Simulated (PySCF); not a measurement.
# C5H8Si: core binding energies at several levels of theory, part 2 of 4

PySCF 2.14.0. Atoms count from 0. Earlier steps stand in the parts before.

**4. Core holes by ΔSCF: PBE0, X2C**

Job settings and geometry (Å):

```
{"job": {"kind": "xps", "xc": "PBE0"}, "charge": 0, "multiplicity": 1}
C      3.863635    -0.380165    -0.688314
C      2.674240    -0.144208    -0.756615
C      1.280064     0.124902    -0.858698
C      0.457787     0.329942     0.190535
Si    -1.372073     0.671444     0.004087
C     -2.399704    -0.592615     0.940131
H      4.916394    -0.585023    -0.625306
H      0.880607     0.159943    -1.881298
H      0.901642     0.283461     1.193559
H     -1.689034     0.638802    -1.458498
H     -1.681461     2.041914     0.524349
H     -2.195403    -1.610130     0.573480
H     -2.169280    -0.563658     2.016470
H     -3.474879    -0.389880     0.818150
```

With the program's defaults for keys left out, this is: delta-SCF UKS PBE0, pcX-2 on the ionised atom, pcseg-1 elsewhere, spin-free X2C.

The log of the run:

```text
ground state, core basis on atom 0 (C), 159 functions
  cycle   1  E = -484.93899068  |g| = 4.01e-01
  cycle   2  E = -484.93999296  |g| = 3.92e-01
  cycle   3  E = -484.97969073  |g| = 6.81e-02
  cycle   4  E = -484.98050020  |g| = 4.17e-02
  cycle   5  E = -484.98093431  |g| = 1.17e-02
  cycle   6  E = -484.98096280  |g| = 4.08e-03
  cycle   7  E = -484.98096693  |g| = 1.35e-03
  cycle   8  E = -484.98096921  |g| = 1.39e-04
  E(ground) = -484.98100659 Eh
hole in C 1s of atom 0
  cycle   1  E = -473.75229407  |g| = 1.51e+00
  cycle   2  E = -472.70809435  |g| = 1.93e+00
  cycle   3  E = -474.18656690  |g| = 5.05e-01
  cycle   4  E = -474.28281362  |g| = 2.89e-01
  cycle   5  E = -474.32946902  |g| = 8.48e-02
  cycle   6  E = -474.33265055  |g| = 3.28e-02
  cycle   7  E = -474.33327768  |g| = 1.07e-02
  cycle   8  E = -474.33339459  |g| = 5.84e-03
  cycle   9  E = -474.33344993  |g| = 3.21e-03
  cycle  10  E = -474.33349958  |g| = 1.57e-03
  cycle  11  E = -474.33350396  |g| = 3.83e-04
  E(ion) = -474.33356657 Eh   <S^2> = 0.7994   hole on atom = 1.000   binding energy = 289.732 eV
ground state, core basis on atom 1 (C), 159 functions
  cycle   1  E = -484.98217359  |g| = 6.23e-02
  cycle   2  E = -484.98164232  |g| = 5.16e-02
  cycle   3  E = -484.98178839  |g| = 4.54e-02
  cycle   4  E = -484.98231257  |g| = 2.41e-03
  cycle   5  E = -484.98231364  |g| = 4.41e-04
  E(ground) = -484.98230984 Eh
hole in C 1s of atom 1
  cycle   1  E = -473.74797152  |g| = 1.52e+00
  cycle   2  E = -472.78353960  |g| = 1.94e+00
  cycle   3  E = -474.17196742  |g| = 5.36e-01
  cycle   4  E = -474.26437413  |g| = 3.05e-01
  cycle   5  E = -474.30875874  |g| = 6.44e-02
  cycle   6  E = -474.31093060  |g| = 2.91e-02
  cycle   7  E = -474.31144622  |g| = 1.17e-02
  cycle   8  E = -474.31162403  |g| = 6.36e-03
  cycle   9  E = -474.31177939  |g| = 3.94e-03
  cycle  10  E = -474.31187255  |g| = 2.13e-03
  cycle  11  E = -474.31188618  |g| = 8.85e-04
  cycle  12  E = -474.31188885  |g| = 5.09e-04
  cycle  13  E = -474.31189039  |g| = 2.87e-04
  E(ion) = -474.31189058 Eh   <S^2> = 0.8138   hole on atom = 1.000   binding energy = 290.357 eV
ground state, core basis on atom 2 (C), 159 functions
  cycle   1  E = -484.97923286  |g| = 5.96e-02
  cycle   2  E = -484.97918956  |g| = 2.21e-02
  cycle   3  E = -484.97918158  |g| = 2.25e-02
  cycle   4  E = -484.97929960  |g| = 4.71e-03
  cycle   5  E = -484.97930727  |g| = 5.32e-04
  cycle   6  E = -484.97930661  |g| = 1.58e-04
  E(ground) = -484.97933462 Eh
hole in C 1s of atom 2
  cycle   1  E = -473.71961362  |g| = 1.52e+00
  cycle   2  E = -472.77399402  |g| = 1.92e+00
  cycle   3  E = -474.13846372  |g| = 5.39e-01
  cycle   4  E = -474.20159247  |g| = 4.13e-01
  cycle   5  E = -474.29011507  |g| = 9.04e-02
  cycle   6  E = -474.29409493  |g| = 2.49e-02
  cycle   7  E = -474.29447033  |g| = 6.70e-03
  cycle   8  E = -474.29454200  |g| = 4.40e-03
  cycle   9  E = -474.29458744  |g| = 2.94e-03
  cycle  10  E = -474.29462947  |g| = 2.05e-03
  cycle  11  E = -474.29464614  |g| = 6.13e-04
  cycle  12  E = -474.29464794  |g| = 2.94e-04
  E(ion) = -474.29469265 Eh   <S^2> = 0.7935   hole on atom = 1.000   binding energy = 290.744 eV
ground state, core basis on atom 3 (C), 159 functions
  cycle   1  E = -484.97873500  |g| = 6.08e-02
  cycle   2  E = -484.97844741  |g| = 3.97e-02
  cycle   3  E = -484.97852557  |g| = 3.58e-02
  cycle   4  E = -484.97886264  |g| = 3.58e-03
  cycle   5  E = -484.97886415  |g| = 8.74e-04
  cycle   6  E = -484.97886492  |g| = 1.07e-04
  E(ground) = -484.97895490 Eh
hole in C 1s of atom 3
  cycle   1  E = -473.74765029  |g| = 1.52e+00
  cycle   2  E = -472.73275423  |g| = 1.96e+00
  cycle   3  E = -474.18590701  |g| = 5.17e-01
  cycle   4  E = -474.23986043  |g| = 4.10e-01
  cycle   5  E = -474.33086352  |g| = 1.36e-01
  cycle   6  E = -474.33999881  |g| = 2.07e-02
  cycle   7  E = -474.34031047  |g| = 5.25e-03
  cycle   8  E = -474.34036389  |g| = 3.16e-03
  cycle   9  E = -474.34039622  |g| = 2.66e-03
  cycle  10  E = -474.34041675  |g| = 8.36e-04
  cycle  11  E = -474.34042038  |g| = 4.02e-04
  E(ion) = -474.34048937 Eh   <S^2> = 0.7918   hole on atom = 1.000   binding energy = 289.487 eV
ground state, core basis on atom 4 (Si), 170 functions
  cycle   1  E = -485.04438149  |g| = 2.09e-01
  cycle   2  E = -485.04441410  |g| = 3.12e-02
  cycle   3  E = -485.04432931  |g| = 3.12e-02
  cycle   4  E = -485.04453688  |g| = 1.05e-02
  cycle   5  E = -485.04456586  |g| = 1.75e-03
  cycle   6  E = -485.04456857  |g| = 5.64e-04
  cycle   7  E = -485.04456787  |g| = 1.01e-04
  E(ground) = -485.04460090 Eh
hole in Si 1s of atom 4
  cycle   1  E = -416.19414202  |g| = 4.39e+00
  cycle   2  E = -416.48433183  |g| = 1.94e+00
  cycle   3  E = -416.98614003  |g| = 6.85e-01
  cycle   4  E = -417.19236380  |g| = 3.72e-01
  cycle   5  E = -417.26407608  |g| = 1.57e-01
  cycle   6  E = -417.27609602  |g| = 5.48e-02
  cycle   7  E = -417.27746890  |g| = 2.00e-02
  cycle   8  E = -417.27766861  |g| = 3.00e-03
  cycle   9  E = -417.27767441  |g| = 5.67e-04
  cycle  10  E = -417.27767492  |g| = 2.88e-04
  E(ion) = -417.27771470 Eh   <S^2> = 0.7519   hole on atom = 1.000   binding energy = 1844.031 eV
hole in Si 2p of atom 4
  cycle   1  E = -480.80511344  |g| = 1.23e+00
  cycle   2  E = -480.75630035  |g| = 9.92e-01
  cycle   3  E = -481.08846777  |g| = 2.79e-01
  cycle   4  E = -481.12778289  |g| = 1.44e-01
  cycle   5  E = -481.13771863  |g| = 5.63e-02
  cycle   6  E = -481.13911974  |g| = 2.59e-02
  cycle   7  E = -481.13946027  |g| = 4.33e-03
  cycle   8  E = -481.13947057  |g| = 7.97e-04
  cycle   9  E = -481.13947185  |g| = 3.26e-04
  E(ion) = -481.13950785 Eh   <S^2> = 0.7526   hole on atom = 1.002   binding energy = 106.263 eV
  2p3/2 = 106.070 eV   2p1/2 = 106.687 eV
ground state, core basis on atom 5 (C), 159 functions
  cycle   1  E = -484.97645793  |g| = 5.79e-02
  cycle   2  E = -484.97646699  |g| = 1.17e-02
  cycle   3  E = -484.97646627  |g| = 1.20e-02
  cycle   4  E = -484.97650391  |g| = 2.46e-03
  cycle   5  E = -484.97650467  |g| = 6.87e-04
  cycle   6  E = -484.97650502  |g| = 4.25e-05
  E(ground) = -484.97665310 Eh
hole in C 1s of atom 5
  cycle   1  E = -473.76501532  |g| = 1.51e+00
  cycle   2  E = -473.43114410  |g| = 1.56e+00
  cycle   3  E = -474.30222160  |g| = 2.44e-01
  cycle   4  E = -474.32430087  |g| = 8.73e-02
  cycle   5  E = -474.32796475  |g| = 3.90e-02
  cycle   6  E = -474.32873536  |g| = 1.29e-02
  cycle   7  E = -474.32881801  |g| = 5.37e-03
  cycle   8  E = -474.32883246  |g| = 2.06e-03
  cycle   9  E = -474.32883606  |g| = 6.60e-04
  cycle  10  E = -474.32883615  |g| = 3.26e-04
  E(ion) = -474.32890454 Eh   <S^2> = 0.7628   hole on atom = 1.000   binding energy = 289.740 eV
```

Run time: 57 s. Hardware: 1 thread of Arm Neoverse V1, shared host; peak memory 0.71 GiB.

Binding energies by hole, beside the orbital energy of the ground state; the difference holds orbital relaxation and, for a density functional, its self-interaction error:

| hole | stands for | environment | ΔSCF (eV; 2p as the shell's mean) | −ε (eV) | ⟨S²⟩ |
| --- | --- | --- | --- | --- | --- |
| C1s on C0 | C0 | terminal alkyne carbon | 289.73 | 278.6 | 0.799 |
| C1s on C1 | C1 | alkyne carbon | 290.36 | 278.7 | 0.814 |
| C1s on C2 | C2 | alkene CH | 290.74 | 279.4 | 0.793 |
| C1s on C3 | C3 | alkene CH | 289.49 | 278.6 | 0.792 |
| Si1s on Si4 | Si4 | silicon bonded to 2 C, 2 H | 1844.03 | 1806.5 | 0.752 |
| Si2p on Si4 | Si4 | silicon bonded to 2 C, 2 H | 106.28 | 99.4 | 0.753 |
| C1s on C5 | C5 | methyl carbon bonded to Si | 289.74 | 278.1 | 0.763 |

With the spin-orbit splitting: Si4 2p3/2 106.07, 2p1/2 106.69 eV. The table gives each 2p level as the mean over the whole 2p shell (two parts 2p3/2, one part 2p1/2), which differs a little from the single hole in the log.

**5. Core holes by ΔSCF: PBE, X2C**

Settings changed since step 4:

```diff
@@ -1,2 +1,2 @@
-{"job": {"kind": "xps", "xc": "PBE0"}, "charge": 0, "multiplicity": 1}
+{"job": {"kind": "xps", "xc": "PBE"}, "charge": 0, "multiplicity": 1}
 C      3.863635    -0.380165    -0.688314
```

Method: delta-SCF UKS PBE, pcX-2 on the ionised atom, pcseg-1 elsewhere, spin-free X2C.

The log of the run:

```text
ground state, core basis on atom 0 (C), 159 functions
  cycle   1  E = -484.84529865  |g| = 5.74e-01
  cycle   2  E = -484.75845415  |g| = 7.88e-01
  cycle   3  E = -484.93075135  |g| = 1.29e-01
  cycle   4  E = -484.93403298  |g| = 7.42e-02
  cycle   5  E = -484.93563573  |g| = 2.23e-02
  cycle   6  E = -484.93575757  |g| = 9.86e-03
  cycle   7  E = -484.93577662  |g| = 4.65e-03
  cycle   8  E = -484.93578186  |g| = 6.91e-04
  cycle   9  E = -484.93578357  |g| = 1.32e-04
  E(ground) = -484.93583310 Eh
hole in C 1s of atom 0
  cycle   1  E = -473.72181846  |g| = 1.52e+00
  cycle   2  E = -468.56450101  |g| = 2.92e+00
  cycle   3  E = -473.70320866  |g| = 9.29e-01
  cycle   4  E = -473.85168235  |g| = 9.73e-01
  cycle   5  E = -474.25137086  |g| = 2.94e-01
  cycle   6  E = -474.30033914  |g| = 8.28e-02
  cycle   7  E = -474.30369478  |g| = 3.49e-02
  cycle   8  E = -474.30414119  |g| = 2.25e-02
  cycle   9  E = -474.30442798  |g| = 5.02e-03
  cycle  10  E = -474.30444358  |g| = 1.51e-03
  cycle  11  E = -474.30444447  |g| = 9.77e-04
  cycle  12  E = -474.30444605  |g| = 5.16e-04
  cycle  13  E = -474.30444688  |g| = 1.02e-04
  E(ion) = -474.30452947 Eh   <S^2> = 0.7798   hole on atom = 1.000   binding energy = 289.293 eV
ground state, core basis on atom 1 (C), 159 functions
  cycle   1  E = -484.93667852  |g| = 7.76e-02
  cycle   2  E = -484.93473097  |g| = 9.16e-02
  cycle   3  E = -484.93496454  |g| = 8.55e-02
  cycle   4  E = -484.93683376  |g| = 1.37e-02
  cycle   5  E = -484.93688890  |g| = 4.02e-03
  cycle   6  E = -484.93689387  |g| = 3.92e-04
  E(ground) = -484.93688506 Eh
hole in C 1s of atom 1
  cycle   1  E = -473.71747362  |g| = 1.53e+00
  cycle   2  E = -466.98186289  |g| = 3.07e+00
  cycle   3  E = -473.22224434  |g| = 1.10e+00
  cycle   4  E = -473.93743673  |g| = 8.20e-01
  cycle   5  E = -474.20059475  |g| = 3.87e-01
  cycle   6  E = -474.25575905  |g| = 2.14e-01
  cycle   7  E = -474.28269996  |g| = 4.27e-02
  cycle   8  E = -474.28313328  |g| = 3.18e-02
  cycle   9  E = -474.28367938  |g| = 7.21e-03
  cycle  10  E = -474.28371862  |g| = 1.88e-03
  cycle  11  E = -474.28372625  |g| = 9.85e-04
  cycle  12  E = -474.28372821  |g| = 4.20e-04
  E(ion) = -474.28372495 Eh   <S^2> = 0.7808   hole on atom = 1.000   binding energy = 289.887 eV
ground state, core basis on atom 2 (C), 159 functions
  cycle   1  E = -484.93388878  |g| = 7.39e-02
  cycle   2  E = -484.93356139  |g| = 3.99e-02
  cycle   3  E = -484.93291193  |g| = 6.14e-02
  cycle   4  E = -484.93390892  |g| = 1.60e-02
  cycle   5  E = -484.93398273  |g| = 3.33e-03
  cycle   6  E = -484.93398642  |g| = 3.97e-04
  E(ground) = -484.93401449 Eh
hole in C 1s of atom 2
  cycle   1  E = -473.69007739  |g| = 1.53e+00
  cycle   2  E = -471.24529410  |g| = 2.53e+00
  cycle   3  E = -473.78298995  |g| = 8.99e-01
  cycle   4  E = -473.89051753  |g| = 7.55e-01
  cycle   5  E = -474.20466574  |g| = 2.98e-01
  cycle   6  E = -474.26216210  |g| = 8.31e-02
  cycle   7  E = -474.26539885  |g| = 2.88e-02
  cycle   8  E = -474.26585088  |g| = 1.30e-02
  cycle   9  E = -474.26592579  |g| = 4.93e-03
  cycle  10  E = -474.26594175  |g| = 1.45e-03
  cycle  11  E = -474.26594441  |g| = 7.06e-04
  cycle  12  E = -474.26594532  |g| = 3.43e-04
  E(ion) = -474.26599375 Eh   <S^2> = 0.7726   hole on atom = 1.000   binding energy = 290.292 eV
ground state, core basis on atom 3 (C), 159 functions
  cycle   1  E = -484.93329812  |g| = 7.54e-02
  cycle   2  E = -484.93196252  |g| = 7.29e-02
  cycle   3  E = -484.93192641  |g| = 7.30e-02
  cycle   4  E = -484.93347450  |g| = 7.27e-03
  cycle   5  E = -484.93348677  |g| = 2.83e-03
  cycle   6  E = -484.93348915  |g| = 3.02e-04
  E(ground) = -484.93360435 Eh
hole in C 1s of atom 3
  cycle   1  E = -473.71693622  |g| = 1.53e+00
  cycle   2  E = -471.65399231  |g| = 2.45e+00
  cycle   3  E = -473.96572503  |g| = 7.62e-01
  cycle   4  E = -473.98950835  |g| = 7.05e-01
  cycle   5  E = -474.26605496  |g| = 2.88e-01
  cycle   6  E = -474.30690509  |g| = 6.65e-02
  cycle   7  E = -474.30976666  |g| = 1.29e-02
  cycle   8  E = -474.30985505  |g| = 4.12e-03
  cycle   9  E = -474.30986228  |g| = 2.37e-03
  cycle  10  E = -474.30986540  |g| = 6.05e-04
  cycle  11  E = -474.30986594  |g| = 4.16e-04
  E(ion) = -474.30996285 Eh   <S^2> = 0.7756   hole on atom = 1.000   binding energy = 289.084 eV
ground state, core basis on atom 4 (Si), 170 functions
  cycle   1  E = -484.99998773  |g| = 2.67e-01
  cycle   2  E = -484.99993262  |g| = 4.77e-02
  cycle   3  E = -484.99949698  |g| = 5.56e-02
  cycle   4  E = -484.99998350  |g| = 2.92e-02
  cycle   5  E = -485.00023043  |g| = 5.57e-03
  cycle   6  E = -485.00023923  |g| = 2.46e-03
  cycle   7  E = -485.00023901  |g| = 4.86e-04
  E(ground) = -485.00028660 Eh
hole in Si 1s of atom 4
  cycle   1  E = -416.18319509  |g| = 4.42e+00
  cycle   2  E = -412.78115654  |g| = 3.18e+00
  cycle   3  E = -395.92998349  |g| = 4.72e+00
  cycle   4  E = -416.89328059  |g| = 7.40e-01
  cycle   5  E = -417.15214665  |g| = 4.69e-01
  cycle   6  E = -417.18436926  |g| = 4.06e-01
  cycle   7  E = -417.25837859  |g| = 1.70e-01
  cycle   8  E = -417.27584442  |g| = 2.28e-02
  cycle   9  E = -417.27616459  |g| = 9.02e-03
  cycle  10  E = -417.27620885  |g| = 2.95e-03
  cycle  11  E = -417.27621179  |g| = 1.92e-03
  cycle  12  E = -417.27621485  |g| = 2.38e-04
  E(ion) = -417.27626537 Eh   <S^2> = 0.7514   hole on atom = 1.000   binding energy = 1842.864 eV
hole in Si 2p of atom 4
  cycle   1  E = -480.77026293  |g| = 1.24e+00
  cycle   2  E = -478.49446049  |g| = 2.19e+00
  cycle   3  E = -480.58515581  |g| = 8.60e-01
  cycle   4  E = -480.94808916  |g| = 5.18e-01
  cycle   5  E = -481.04198886  |g| = 3.42e-01
  cycle   6  E = -481.09209114  |g| = 1.74e-01
  cycle   7  E = -481.10697391  |g| = 4.28e-02
  cycle   8  E = -481.10788309  |g| = 1.22e-02
  cycle   9  E = -481.10796370  |g| = 3.66e-03
  cycle  10  E = -481.10797075  |g| = 7.04e-04
  cycle  11  E = -481.10797156  |g| = 2.43e-04
  E(ion) = -481.10801666 Eh   <S^2> = 0.7516   hole on atom = 1.002   binding energy = 105.914 eV
  2p3/2 = 105.720 eV   2p1/2 = 106.344 eV
ground state, core basis on atom 5 (C), 159 functions
  cycle   1  E = -484.93141701  |g| = 7.30e-02
  cycle   2  E = -484.93134208  |g| = 2.42e-02
  cycle   3  E = -484.93117636  |g| = 3.43e-02
  cycle   4  E = -484.93144723  |g| = 1.68e-02
  cycle   5  E = -484.93152638  |g| = 2.46e-03
  cycle   6  E = -484.93152654  |g| = 3.26e-04
  E(ground) = -484.93171940 Eh
hole in C 1s of atom 5
  cycle   1  E = -473.73133211  |g| = 1.52e+00
  cycle   2  E = -467.23343652  |g| = 3.07e+00
  cycle   3  E = -473.58402267  |g| = 9.50e-01
  cycle   4  E = -473.96779950  |g| = 6.93e-01
  cycle   5  E = -474.13738143  |g| = 5.05e-01
  cycle   6  E = -474.26393944  |g| = 2.54e-01
  cycle   7  E = -474.28868046  |g| = 1.27e-01
  cycle   8  E = -474.29687930  |g| = 2.59e-02
  cycle   9  E = -474.29716175  |g| = 1.23e-02
  cycle  10  E = -474.29724170  |g| = 2.22e-03
  cycle  11  E = -474.29724364  |g| = 5.11e-04
  cycle  12  E = -474.29724452  |g| = 1.70e-04
  E(ion) = -474.29733134 Eh   <S^2> = 0.7605   hole on atom = 1.000   binding energy = 289.376 eV
```

Run time: 30 s. Hardware: 1 thread of Arm Neoverse V1, shared host; peak memory 0.68 GiB.

Binding energies by hole, beside the orbital energy of the ground state; the difference holds orbital relaxation and, for a density functional, its self-interaction error:

| hole | stands for | environment | ΔSCF (eV; 2p as the shell's mean) | −ε (eV) | ⟨S²⟩ |
| --- | --- | --- | --- | --- | --- |
| C1s on C0 | C0 | terminal alkyne carbon | 289.29 | 269.3 | 0.780 |
| C1s on C1 | C1 | alkyne carbon | 289.89 | 269.4 | 0.781 |
| C1s on C2 | C2 | alkene CH | 290.29 | 270.1 | 0.773 |
| C1s on C3 | C3 | alkene CH | 289.08 | 269.3 | 0.776 |
| Si1s on Si4 | Si4 | silicon bonded to 2 C, 2 H | 1842.86 | 1783.3 | 0.751 |
| Si2p on Si4 | Si4 | silicon bonded to 2 C, 2 H | 105.93 | 93.9 | 0.752 |
| C1s on C5 | C5 | methyl carbon bonded to Si | 289.38 | 268.9 | 0.761 |

With the spin-orbit splitting: Si4 2p3/2 105.72, 2p1/2 106.34 eV. The table gives each 2p level as the mean over the whole 2p shell (two parts 2p3/2, one part 2p1/2), which differs a little from the single hole in the log.

(Continued in part 3 of 4.)
